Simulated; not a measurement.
**Monolayer Ti2NO2 (M2XT2-fcc type, a generated structure): relaxation and tunnelling images**

Aim: relax monolayer Ti2NO2 (M2XT2-fcc type, a generated structure), then simulate its STM images at several biases.

Method: DFT PBE+D3(BJ), scalar-relativistic, plane waves, PAW.

## (1) The starting structure

Symmetry: P-3m1, No. 164, trigonal system. Conventional cell: a = 3.053 Å, b = 3.053 Å, c = 21.861 Å, α = 90.00°, β = 90.00°, γ = 120.00°. Around Ti (site symmetry 3m) lie 3 O at 2.13 Å and 3 N at 2.15 Å. N (site symmetry -3m) has 6 Ti at 2.15 Å as nearest neighbours. Around O (site symmetry 3m) lie 3 Ti at 2.13 Å.

Coordinates:

```cif
data_structure
_symmetry_space_group_name_H-M 'P-3m1'
_symmetry_Int_Tables_number 164
_cell_length_a 3.0530
_cell_length_b 3.0530
_cell_length_c 21.8609
_cell_angle_alpha 90.000
_cell_angle_beta 90.000
_cell_angle_gamma 120.000
_cell_volume 176.46
loop_
_atom_site_label
_atom_site_type_symbol
_atom_site_symmetry_multiplicity
_atom_site_Wyckoff_symbol
_atom_site_fract_x
_atom_site_fract_y
_atom_site_fract_z
_atom_site_occupancy
Ti1 Ti 2 d 0.33333 0.66667 0.55631 1
N1 N 1 b 0.00000 0.00000 0.50000 1
O1 O 2 d 0.66667 0.33333 0.61118 1
```

Free-standing sheet.

## (2) Relaxing the sheet and its cell in the plane

Input file input.yaml:

```yaml
crystal:
  lattice:
    - [3.053, 0.0, 0.0]
    - [-1.5265, 2.64397556, 0.0]
    - [0.0, 0.0, 21.860903963]
  atoms:
    - { symbol: Ti, position: [0.33333333, 0.66666667, 0.556314337], spin: 1.0 }
    - { symbol: Ti, position: [0.66666667, 0.33333333, 0.443685663], spin: 1.0 }
    - { symbol: "N", position: [0.0, 0.0, 0.5] }
    - { symbol: O, position: [0.66666667, 0.33333333, 0.6111780183] }
    - { symbol: O, position: [0.33333333, 0.66666667, 0.3888219817] }
basis:
  ecutwfc: 420.0
  fft_grid_basis: typed
kpoints:
  mp_grid: { grid: [12, 12, 1] }
hamiltonian:
  xc: pbe
  dispersion: d3bj
  pseudopotentials: { kind: paw }
scf:
  occupations: { method: gaussian, width: 0.05 }
output:
  forces: true
  eigenvalues: true
  populations: true
  stress: true
efield:
  axis: 3
  dipole_correction: true
  ramp_width: 0.04
magnetization:
  spin_polarized: true
relax:
  adjacent_minimum: "off"
  f_tol: 0.02
  max_steps: 60
  cell: { fix: [c, alpha, beta], stress_tol: 0.05 }
```

On the command line:

```sh
dft run input.yaml --threads 1 --pin off --max-ram 2211MiB --backend cpu --events-out ev --progress --plain --runs-dir out
```

Log:

```text
Warning: RAYON_NUM_THREADS=1 ignored (pool sized by the plan → 1); use --threads N
Engine: dft, aarch64-unknown-linux-gnu
Pseudopotentials: kind: paw
Pseudopotential: Ti, paw, valence charge 12, recommended cutoff 420 eV (normal), Ti.paw
Pseudopotential: N, paw, valence charge 5, recommended cutoff 420 eV (normal), N.paw
Pseudopotential: O, paw, valence charge 6, recommended cutoff 420 eV (normal), O.paw
Functional definition: PBE
  parameter kappa = 0.804
  parameter beta = 0.06672455060314922
  exchange = pbe_x(kappa = kappa, mu = beta*pi^2/3)
  correlation = pbe_c(beta = beta)
Crystal: 5 atoms, lattice volume = 176.462 Å³
Basis set: ecut = 420 eV, 3421 PW (Γ), exchange–correlation on 48×48×300 points (8 copies of the dense FFT grid, shifted against one another)
Bands: 27, of which v1, the nominal top of the filled ones, is band 21 counted from 1 (20 counted from 0)
Symmetry: 6 space group operations
k-points: 19 of 144 (time reversal used)
Non-local potential: Ti, projectors of the file, l = 0: 3, l = 1: 2, l = 2: 3, l = 3: 1
Non-local potential: N, projectors of the file, l = 0: 2, l = 1: 2, l = 2: 1
Non-local potential: O, projectors of the file, l = 0: 2, l = 1: 2, l = 2: 1
PAW form: soft (Blöchl's): semilocal exchange-correlation on the pseudo side does not see the compensation charge
PAW one-centre angular grid: Ti, 590 points (default); XC on 64 Gauss nodes
PAW one-centre angular grid: N, 110 points (default); XC on 64 Gauss nodes
PAW one-centre angular grid: O, 110 points (default); XC on 64 Gauss nodes
Initial density: superposition of atomic densities (neutral atoms: chi_scale 0, normalization atom)
Starting moments: Σ|m| = 2 μB on 2 of 5 sites
Initial wavefunctions: pseudopotential atomic-orbital guess
Functional: x = pbe(κ = 0.804, μ = 0.2195149727645171), c = pbe(β = 0.06672455060314922)
SCF iter   1: F=—  HF=-6530.632287 eV  |F-HF|=—  |Δ(HF+E_count)|=         —  Δρ=6.37e-2 (↑6.37e-2 ↓4.91e-2)  dr2=2.62e1  dr2_m=4.74e-1  M=0.663 μB ∫|m|=0.850 μB  β_m=0.45  ethr=3.10e-3  p=0.000 e·Å  D=8.40e-14 V/Å  ΔV_dip=-0.00 eV  dr2_dipole=2.69e-9  V_vac-E_F(+/−)=8.57/8.57 eV  ⟨swp⟩=8.2  Hψ=5185  notcnv=0
Mixer restart at iter 1: flushing history
efield: sawtooth ramp at fractional position 0.9800 (placed from the atoms, in the widest stretch of the axis that holds none; the zero of the levels goes with the place), width 0.0400; the density the first Hamiltonian is built on has a dipole p = 0.000 e·Å; the dipole correction subtracts the counter field D = 8.40e-14 V/Å, which shifts the + side's vacuum level by -0.00 eV against the − side's; the planar-averaged density in the ramp window peaks in size at 9.8e-7 e/Å³
preconditioner: auto → LDOS  [metal: Δε(μ)=0.031 eV  Ē_g=10.561 eV  σ=0.050 eV  W_gap=0.31  n_scr=14 (ndim 8)  ℏωp=14.0 eV  f_vac=0.646  D(μ)=2.26/eV (n_scr^D=10)]
spin=Collinear: LDOS preconditioning applied to the charge; magnetization (m = ρ↑ − ρ↓) channel mixes plain (no charge-response kernel on spin).
SCF iter   2: F=—  HF=-6526.389065 eV  |F-HF|=—  |Δ(HF+E_count)|=    4.24e0  Δρ=3.26e-2 (↑3.26e-2 ↓2.34e-2)  dr2=7.19e0  dr2_m=1.54e-1  M=0.556 μB ∫|m|=0.786 μB  β_m=0.63  ethr=3.10e-3  p=-0.000 e·Å  D=-4.11e-5 V/Å  ΔV_dip=0.00 eV  dr2_dipole=8.53e-8  V_vac-E_F(+/−)=7.95/7.95 eV  ⟨swp⟩=4.5  Hψ=2933  notcnv=0  defer=50  κ⁻¹=1.0e0(r=1)
SCF iter   3: F=—  HF=-6525.117328 eV  |F-HF|=—  |Δ(HF+E_count)|=    1.27e0  Δρ=1.00e-2 (↑1.00e-2 ↓9.86e-3)  dr2=3.67e-1  dr2_m=7.02e-3  M=0.435 μB ∫|m|=0.633 μB  β_m=1.00  ethr=3.10e-3  p=-0.000 e·Å  D=-2.64e-5 V/Å  ΔV_dip=0.00 eV  dr2_dipole=4.33e-8  V_vac-E_F(+/−)=7.54/7.54 eV  ⟨swp⟩=4.0  Hψ=2733  notcnv=0  defer=49  κ⁻¹=3.5e-2(r=2)
SCF iter   4: F=—  HF=-6525.169909 eV  |F-HF|=—  |Δ(HF+E_count)|=   5.26e-2  Δρ=5.11e-3 (↑5.11e-3 ↓4.35e-3)  dr2=1.01e-1  dr2_m=1.69e-3  M=0.350 μB ∫|m|=0.480 μB  β_m=1.00  ethr=8.96e-4  p=0.000 e·Å  D=4.18e-6 V/Å  ΔV_dip=-0.00 eV  dr2_dipole=1.37e-8  V_vac-E_F(+/−)=7.63/7.63 eV  ⟨swp⟩=2.4  Hψ=1666  notcnv=0  defer=44  κ⁻¹=1.2e-3(r=3)
SCF iter   5: F=—  HF=-6525.260411 eV  |F-HF|=—  |Δ(HF+E_count)|=         —  Δρ=4.41e-3 (↑3.39e-3 ↓4.41e-3)  dr2=2.10e-2  dr2_m=1.56e-2  M=0.070 μB ∫|m|=0.122 μB  β_m=0.34  ethr=2.47e-4  p=0.000 e·Å  D=1.73e-5 V/Å  ΔV_dip=-0.00 eV  dr2_dipole=2.79e-8  V_vac-E_F(+/−)=7.48/7.48 eV  ⟨swp⟩=2.0  Hψ=1594  notcnv=0  defer=44  κ⁻¹=1.2e-3(r=3)
SCF iter   6: F=—  HF=-6525.259557 eV  |F-HF|=—  |Δ(HF+E_count)|=   8.54e-4  Δρ=2.61e-3 (↑1.65e-3 ↓2.61e-3)  dr2=9.86e-3  dr2_m=5.26e-3  M=0.036 μB ∫|m|=0.064 μB  β_m=0.35  ethr=5.11e-5  p=0.000 e·Å  D=2.07e-5 V/Å  ΔV_dip=-0.00 eV  dr2_dipole=3.06e-8  V_vac-E_F(+/−)=7.45/7.45 eV  ⟨swp⟩=2.2  Hψ=1667  notcnv=0  defer=44  κ⁻¹=3.8e-4(r=4)
SCF iter   7: F=—  HF=-6525.255523 eV  |F-HF|=—  |Δ(HF+E_count)|=   4.03e-3  Δρ=9.63e-4 (↑9.01e-4 ↓9.63e-4)  dr2=5.96e-4  dr2_m=1.02e-3  M=0.014 μB ∫|m|=0.024 μB  β_m=0.63  ethr=2.40e-5  p=0.000 e·Å  D=1.59e-5 V/Å  ΔV_dip=-0.00 eV  dr2_dipole=1.49e-8  V_vac-E_F(+/−)=7.44/7.44 eV  ⟨swp⟩=2.4  Hψ=1671  notcnv=0  defer=44  κ⁻¹=3.0e-5(r=5)
SCF iter   8: F=—  HF=-6525.254272 eV  |F-HF|=—  |Δ(HF+E_count)|=   1.25e-3  Δρ=2.10e-4 (↑1.98e-4 ↓2.10e-4)  dr2=8.77e-5  dr2_m=4.57e-5  M=-0.000 μB ∫|m|=0.003 μB  β_m=0.30  ethr=1.45e-6  p=0.000 e·Å  D=6.39e-6 V/Å  ΔV_dip=-0.00 eV  dr2_dipole=2.72e-9  V_vac-E_F(+/−)=7.45/7.45 eV  ⟨swp⟩=3.2  Hψ=2213  notcnv=0  defer=44  κ⁻¹=1.7e-6(r=6)
SCF iter   9: F=—  HF=-6525.254196 eV  |F-HF|=—  |Δ(HF+E_count)|=   7.58e-5  Δρ=7.03e-5 (↑7.03e-5 ↓6.86e-5)  dr2=2.33e-5  dr2_m=1.71e-6  M=-0.003 μB ∫|m|=0.003 μB  β_m=1.00  ethr=2.14e-7  p=0.000 e·Å  D=3.14e-6 V/Å  ΔV_dip=-0.00 eV  dr2_dipole=6.35e-10  V_vac-E_F(+/−)=7.44/7.44 eV  ⟨swp⟩=2.1  Hψ=1497  notcnv=0  defer=44  κ⁻¹=2.3e-7(r=7)
SCF iter  10: F=—  HF=-6525.254234 eV  |F-HF|=—  |Δ(HF+E_count)|=   3.72e-5  Δρ=2.87e-5 (↑2.87e-5 ↓1.47e-5)  dr2=2.35e-6  dr2_m=3.63e-7  M=-0.003 μB ∫|m|=0.003 μB  β_m=1.00  ethr=5.67e-8  p=0.000 e·Å  D=1.80e-6 V/Å  ΔV_dip=-0.00 eV  dr2_dipole=2.92e-10  V_vac-E_F(+/−)=7.45/7.45 eV  ⟨swp⟩=2.7  Hψ=1890  notcnv=0  defer=44  κ⁻¹=4.5e-8(r=8)
SCF iter  11: F=—  HF=-6525.254237 eV  |F-HF|=—  |Δ(HF+E_count)|=   2.96e-6  Δρ=1.55e-5 (↑1.55e-5 ↓7.65e-6)  dr2=1.10e-6  dr2_m=6.52e-8  M=-0.002 μB ∫|m|=0.002 μB  β_m=1.00  ethr=5.72e-9  p=0.000 e·Å  D=1.51e-6 V/Å  ΔV_dip=-0.00 eV  dr2_dipole=2.01e-10  V_vac-E_F(+/−)=7.45/7.45 eV  ⟨swp⟩=2.2  Hψ=1395  notcnv=0  defer=44  κ⁻¹=5.4e-9(r=8)
SCF iter  12: F=—  HF=-6525.254237 eV  |F-HF|=—  |Δ(HF+E_count)|=   4.47e-7  Δρ=1.97e-6 (↑1.80e-6 ↓1.97e-6)  dr2=2.74e-8  dr2_m=1.20e-9  M=-0.002 μB ∫|m|=0.002 μB  β_m=1.00  ethr=2.68e-9  p=0.000 e·Å  D=1.14e-6 V/Å  ΔV_dip=-0.00 eV  dr2_dipole=1.07e-10  V_vac-E_F(+/−)=7.45/7.45 eV  ⟨swp⟩=2.8  Hψ=1967  notcnv=0  defer=44  κ⁻¹=2.6e-8(r=8)
SCF iter  13: F=—  HF=-6525.254237 eV  |F-HF|=—  |Δ(HF+E_count)|=   4.91e-8  Δρ=2.45e-6 (↑2.15e-6 ↓2.45e-6)  dr2=5.54e-9  dr2_m=6.24e-9  M=-0.001 μB ∫|m|=0.001 μB  β_m=1.00  ethr=6.69e-11  p=0.000 e·Å  D=9.45e-7 V/Å  ΔV_dip=-0.00 eV  dr2_dipole=7.48e-11  V_vac-E_F(+/−)=7.45/7.45 eV  ⟨swp⟩=2.8  Hψ=1883  notcnv=0  defer=44  κ⁻¹=5.0e-8(r=8)
SCF iter  14: F=—  HF=-6525.254237 eV  |F-HF|=—  |Δ(HF+E_count)|=   8.13e-8  Δρ=1.49e-6 (↑1.43e-6 ↓1.49e-6)  dr2=2.38e-9  dr2_m=2.22e-9  M=-0.001 μB ∫|m|=0.001 μB  β_m=1.00  ethr=1.35e-11  p=0.000 e·Å  D=6.86e-7 V/Å  ΔV_dip=-0.00 eV  dr2_dipole=4.03e-11  V_vac-E_F(+/−)=7.45/7.45 eV  ⟨swp⟩=2.4  Hψ=1912  notcnv=0  defer=44  κ⁻¹=7.7e-8(r=8)
SCF iter  15: F=—  HF=-6525.254237 eV  |F-HF|=—  |Δ(HF+E_count)|=   5.05e-8  Δρ=8.84e-7 (↑8.84e-7 ↓8.27e-7)  dr2=9.64e-10  dr2_m=5.13e-10  M=-0.000 μB ∫|m|=0.000 μB  β_m=1.00  ethr=5.81e-12  p=0.000 e·Å  D=4.12e-7 V/Å  ΔV_dip=-0.00 eV  dr2_dipole=1.53e-11  V_vac-E_F(+/−)=7.45/7.45 eV  ⟨swp⟩=2.8  Hψ=2018  notcnv=0  defer=44  κ⁻¹=1.2e-7(r=8)
SCF iter  16: F=—  HF=-6525.254237 eV  |F-HF|=—  |Δ(HF+E_count)|=   3.64e-8  Δρ=6.31e-7 (↑6.31e-7 ↓5.50e-7)  dr2=1.51e-10  dr2_m=4.53e-10  M=-0.000 μB ∫|m|=0.000 μB  β_m=1.00  ethr=2.35e-12  p=0.000 e·Å  D=1.45e-7 V/Å  ΔV_dip=-0.00 eV  dr2_dipole=2.11e-12  V_vac-E_F(+/−)=7.45/7.45 eV  ⟨swp⟩=2.9  Hψ=2034  notcnv=0  defer=44  κ⁻¹=3.7e-7(r=8)
SCF iter  17: F=—  HF=-6525.254237 eV  |F-HF|=—  |Δ(HF+E_count)|=   2.34e-8  Δρ=2.63e-7 (↑2.63e-7 ↓1.99e-7)  dr2=5.31e-11  dr2_m=5.45e-11  M=-0.000 μB ∫|m|=0.000 μB  β_m=1.00  ethr=1.00e-12  p=0.000 e·Å  D=6.18e-8 V/Å  ΔV_dip=-0.00 eV  dr2_dipole=4.19e-13  V_vac-E_F(+/−)=7.45/7.45 eV  ⟨swp⟩=2.8  Hψ=2009  notcnv=0  defer=44  κ⁻¹=4.5e-7(r=8)
SCF iter  18: F=-6525.254237 eV  HF=-6525.254237 eV  |F-HF|=1.63e-9  |Δ(HF+E_count)|=   1.80e-8  Δρ=7.84e-8 (↑7.84e-8 ↓7.45e-8)  dr2=5.64e-12  dr2_m=6.68e-12  M=0.000 μB ∫|m|=0.000 μB  ethr=1.00e-12  p=0.000 e·Å  D=3.03e-8 V/Å  ΔV_dip=-0.00 eV  dr2_dipole=1.10e-13  V_vac-E_F(+/−)=7.45/7.45 eV  ⟨swp⟩=9.4  Hψ=4111  notcnv=0
WARN: the starting moments were not kept: the SCF closed with an absolute magnetisation of 9.1e-6 μB, where they sum to 2 μB in size (2 sites). That is at most 0.1 of that sum. Measured as dr2_m measures the in/out step, that magnetisation stands 1.3e-11 eV from none, at or under the dr2_threshold of 1.0e-7 eV: it is no larger than a step whose dr2_m would equal this threshold. The system may hold no moment; this SCF shows only that its start led to no more than that. To try another start: raise the starting moments (crystal.atoms[].spin, magnetization.per_species, magnetization.initial_magnetization, or on a non-collinear deck that types none of these the spinor_matrix: blocks that start its atoms; where the total moment is fixed, keep their sum and leave initial_magnetization as it is; typed ones take the place of any that the run laid by itself, positive ones on a crystal's lanthanoids without a Hubbard term where scf.initial_density.shell_occupations: [] is typed) or, if the notice of its spin-set hold's release reads "site moments contracting" or "site moments show no strong build", lengthen the hold (scf.mixing.spin_hold: { on: { confirm: 4 } }). Each may lead to a state that holds a moment. A second SCF, from the converged charge density, with the starting moments and any scf.initial_density.shell_occupations laid on it anew, would have followed, and was not run: the deck does not ask for one (magnetization.retry_lost_moments is false, the default). To let it run, set magnetization.retry_lost_moments: true and run the deck again, where that key's refused combinations let it; where memory then withholds it, that run's warning says so.
SCF 1 converged in 18 iterations: F = -6525.254237 eV  dr2 = 5.64e-12
relax step   1: F+E_penalty+E_count = -6525.25423727 eV  Δ(F+E_penalty+E_count) = +0.000e0 eV  max|allowed force component| = 3.623e0 eV/Å  Δτ_max = 0.0000 Å  P = -7.606 GPa  Ω = 176.462 Å³  fix = [c, alpha, beta]  reactions: c -8.474 GPa  (18 SCF iters, dr2 threshold 1.00e-7 eV, accepted)
[... from here on, the SCF cycles and remarks between the steps are left out ...]
relax step   2: F+E_penalty+E_count = -6526.39062589 eV  Δ(F+E_penalty+E_count) = -1.136e0 eV  max|allowed force component| = 7.392e-1 eV/Å  Δτ_max = 0.1996 Å  P = -2.482 GPa  Ω = 172.465 Å³  energy of the carried Pulay correction = +4.897e-3 eV  fix = [c, alpha, beta]  reactions: c -1.396 GPa  (11 SCF iters, dr2 threshold 5.00e-7 eV, accepted)
relax step   3: F+E_penalty+E_count = -6526.43857227 eV  Δ(F+E_penalty+E_count) = -4.795e-2 eV  max|allowed force component| = 7.108e-1 eV/Å  Δτ_max = 0.0355 Å  P = +0.963 GPa  Ω = 165.343 Å³  energy of the carried Pulay correction = +1.391e-2 eV  fix = [c, alpha, beta]  reactions: c -0.363 GPa  (14 SCF iters, dr2 threshold 5.00e-7 eV, accepted)
relax step   4: F+E_penalty+E_count = -6526.46038965 eV  Δ(F+E_penalty+E_count) = -2.182e-2 eV  max|allowed force component| = 4.821e-2 eV/Å  Δτ_max = 0.0302 Å  P = +0.048 GPa  Ω = 168.379 Å³  energy of the carried Pulay correction = +1.002e-2 eV  fix = [c, alpha, beta]  reactions: c +0.338 GPa  (14 SCF iters, dr2 threshold 5.00e-7 eV, accepted)
relax step   5: F+E_penalty+E_count = -6526.46160765 eV  Δ(F+E_penalty+E_count) = -1.218e-3 eV  max|allowed force component| = 6.482e-3 eV/Å  Δτ_max = 0.0085 Å  P = +0.014 GPa  Ω = 167.964 Å³  energy of the carried Pulay correction = +1.055e-2 eV  fix = [c, alpha, beta]  reactions: c +0.047 GPa  (9 SCF iters, dr2 threshold 1.45e-7 eV, accepted)
relax step   6: F+E_penalty+E_count = -6526.45412959 eV  Δ(F+E_penalty+E_count) = +7.478e-3 eV  max|allowed force component| = 7.107e-3 eV/Å  Δτ_max = 0.0000 Å  P = -0.075 GPa  Ω = 167.964 Å³  fix = [c, alpha, beta]  reactions: c -0.010 GPa  stress off target by 1.07e-1 GPa on what of the cell is left free  SCF on the basis re-selected at this cell (its energy is not comparable with the rows above)  (8 SCF iters)
relax step   7: F+E_penalty+E_count = -6526.45445717 eV  Δ(F+E_penalty+E_count) = -3.276e-4 eV  max|allowed force component| = 2.836e-3 eV/Å  Δτ_max = 0.0011 Å  P = -0.001 GPa  Ω = 167.747 Å³  energy of the carried Pulay correction = +2.602e-4 eV  fix = [c, alpha, beta]  reactions: c -0.006 GPa  (12 SCF iters, dr2 threshold 2.85e-8 eV, accepted)
relax step   8: F+E_penalty+E_count = -6526.45416129 eV  Δ(F+E_penalty+E_count) = +2.959e-4 eV  max|allowed force component| = 2.848e-3 eV/Å  Δτ_max = 0.0000 Å  P = -0.003 GPa  Ω = 167.747 Å³  fix = [c, alpha, beta]  reactions: c -0.006 GPa  stress off target by 1.07e-3 GPa on what of the cell is left free  SCF on the basis re-selected at this cell (its energy is not comparable with the rows above)  (7 SCF iters)
basis re-selected at this cell: Δ(F+E_penalty+E_count) = +2.959e-4 eV, ΔP = -0.002 GPa vs the last step (what re-selecting the basis moved, of the pressure what is left beyond the Pulay correction that the steps carried, after the strain that the cell walked since its last selection, with what the two solves' SCF thresholds leave and, on support functions, any second-order correction that the steps lacked; it is no measure of the basis error at this ecutwfc). This SCF's stress stands 1.07e-3 GPa from its target on what of the cell is left free (relax.cell.stress_tol is 5.00e-2 GPa) and its largest allowed force component is 2.85e-3 eV/Å (relax.f_tol is 2.00e-2 eV/Å): within both
SCF converged after 7 iterations
Stability not checked: this state was not tested for a lower state beside it, because the mixer in use, unlike msr1, does not test its closes by its own steps (another_mixer; see scf.mixing.algorithm and scf.lower_state_search)
Magnetization: 0.0000 μB (20.5000 up, 20.5000 down)
Absolute magnetization: 0.0000 μB (∫|ρ↑−ρ↓|, with the PAW one-centre terms)
Spin contamination: 0.0000 ħ² per cell (⟨S²⟩ above its minimum at these occupations)
Per-site moments (μB) at R_I (Å): [(2.7088656171494113e-8, 0.8103607335731814), (2.5934832118259408e-8, 0.8103607357200973), (-6.746960148057359e-9, 0.8793611410698665), (-2.3906464484862333e-9, 0.8103607335731814), (-1.9305365681892426e-9, 0.8103607357200973)]
Free energy (F): -6526.454161 eV
Harris-Foulkes:  -6526.454161 eV  (|F-HF|=4.55e-12)
Internal energy: -6526.451103 eV  (E = F + TS)
E sigma→0 (E₀):  -6526.452632 eV
Entropy (-TS):   -0.003058 eV (-0.612 meV/atom)
Fermi energy:    -0.061399 eV
Dipole field:    D = -0.000000 V/Å  (p = -0.000000 e·Å, saw-weighted, corrected)
Work function:   Φ+ = 5.7792 eV   Φ− = 5.7792 eV
Levels:          The Fermi level and band energies are counted from a zero that moves with the ramp; work functions are not
--- Per-component energies (eV) ---
  E_band       = -843.287771
  E_kinetic    = 1029.571272
  E_local      = -42537.273022  (includes V_loc(G=0)·N_el)
  E_nonlocal   = 150.375490
  E_hartree    = 20727.022756
  E_xc         = -406.018905
  E_vxc        = -513.225937  (∫ρ·V_xc dr)
  E_paw        = -2535.108999  (= ΣΔE_a)
  E_vpaw       = -426.786343  (= ΣTr[D̂ρ^β])
  E_aug_tail   = 0.005278  (compensation charges beyond the density's cutoff)
  E_efield     = 0.000000  (sawtooth field / dipole correction)
  E_vefield    = 0.000000  (∫n·V_field dr)
  E_ewald      = 17046.180269
  E_disp       = -1.205243  (pairwise vdW)
  E_smearing   = -0.003058  (= −TS)
  E_closure    = -0.000000  (closes the sum)
  Σ components = -6526.454161   (vs F -6526.454161, Δ=0.00e0)
--- Forces (eV/Å), atoms counted from 1 ---
  atom   1  Ti    -0.00000000    -0.00000000     0.00284717
  atom   2  Ti     0.00000000     0.00000000    -0.00284767
  atom   3  N      0.00000000    -0.00000000     0.00000013
  atom   4  O      0.00000000    -0.00000000    -0.00176665
  atom   5  O      0.00000000     0.00000000     0.00176713
  max |Σ_I F_I| component: 1.15e-7 eV/Å
--- Stress (GPa, compression-positive) ---
       -0.001070       0.000000      -0.000000
        0.000000      -0.001070       0.000000
        0.000000       0.000000      -0.006012
  P = ⅓ Tr σ = -0.0027 GPa (-0.027 kbar)
--- Band table (eV; the first three rows and the last of 38) ---
  k-point 0 ↑: bands = ["-58.2723", "-58.2330", "-34.6833", "-34.4048", "-34.3042", "-34.3042", "-34.2832", "-34.2832", "-19.4292", "-19.2141", "-15.6889", "-7.0019", "-5.8140", "-5.8140", "-5.1215", "-4.9955", "-4.9955", "-2.8699", "-2.3441", "-2.3441", "-0.0354", "-0.0354", "0.7152", "0.9097", "0.9097", "2.1581", "2.9160"]
[... 3 lines left out ...]
--- Relaxed structure (6 steps of the walk, 6 accepted, 2 SCFs on fresh bases) ---
  F+E_penalty+E_count = -6526.45416129 eV   max|allowed force component| = 2.848e-3 eV/Å   (the final SCF, on the basis selected at the relaxed cell)
  cell:  # Å, volume = 167.7471 Å³
    - [2.9766524350575003, 1.0063624045937345e-32, 8.933678004602587e-84]
    - [-1.4883262175287502, 2.577856626996604, -1.479703368595182e-83]
    - [6.396930128137169e-83, -8.541205804273763e-83, 21.860903963]
  atoms:
    - { symbol: Ti, position: [0.3333333333333332, 0.6666666666666664, 0.557699169262205] }
    - { symbol: Ti, position: [0.6666666666666666, 0.3333333333333332, 0.442300830976334] }
    - { symbol: N, position: [7.602923409328392e-27, -1.9889805309030176e-30, 0.5000000000143469] }
    - { symbol: O, position: [0.6666666666666666, 0.3333333333333332, 0.6012355145793294] }
    - { symbol: O, position: [0.3333333333333332, 0.6666666666666664, 0.3987644851677844] }
--- Löwdin populations: 5 sites ---
  site symbol       q [e]    m [muB]
     0     Ti     10.8954     0.0000
     1     Ti     10.8954     0.0000
     2      N      5.8372    -0.0000
     3      O      6.6059    -0.0000
     4      O      6.6059    -0.0000
  spilling = 0.003907 (of n_electrons = 41.000000)
```

Wall time 6.7 min (1 thread of Arm Neoverse N1, shared host); peak memory 0.49 GiB.

Relaxation path:

```
step  energy from step 1 (eV/cell)  largest force component (eV/Å)
   1                        0.0000                          3.6231
   2                       -1.1364                          0.7392
   3                       -1.1843                          0.7108
   4                       -1.2062                          0.0482
   5                       -1.2074                          0.0065
   6                       -1.1999                          0.0071
   7                       -1.2002                          0.0028
   8                       -1.1999                          0.0028
```

Step 1 is the start. Steps 6, 8 each repeat the geometry before them on a plane-wave basis chosen anew, so the energy can jump there without any move.

|  | before | after | change |
| --- | --- | --- | --- |
| a (Å) | 3.053 | 2.977 | -2.5 % |
| b (Å) | 3.053 | 2.977 | -2.5 % |
| γ (°) | 120.00 | 120.00 | +0.0 % |
| thickness between outer atoms (Å) | 4.861 | 4.426 | -8.9 % |

The cell repeats along c, and a dipole correction in the vacuum removes the field between the copies.

Read from this run: work function 5.78 eV.

## (3) The cell for the images

Clean surface before relaxation. Its planes from the bottom up:

```tsv
plane	atoms per cell	height over the lowest (Å)
1	O	0.00
2	Ti	0.95
3	N	2.21
4	Ti	3.47
5	O	4.43
```

(Part 1 of 3 ends here.)
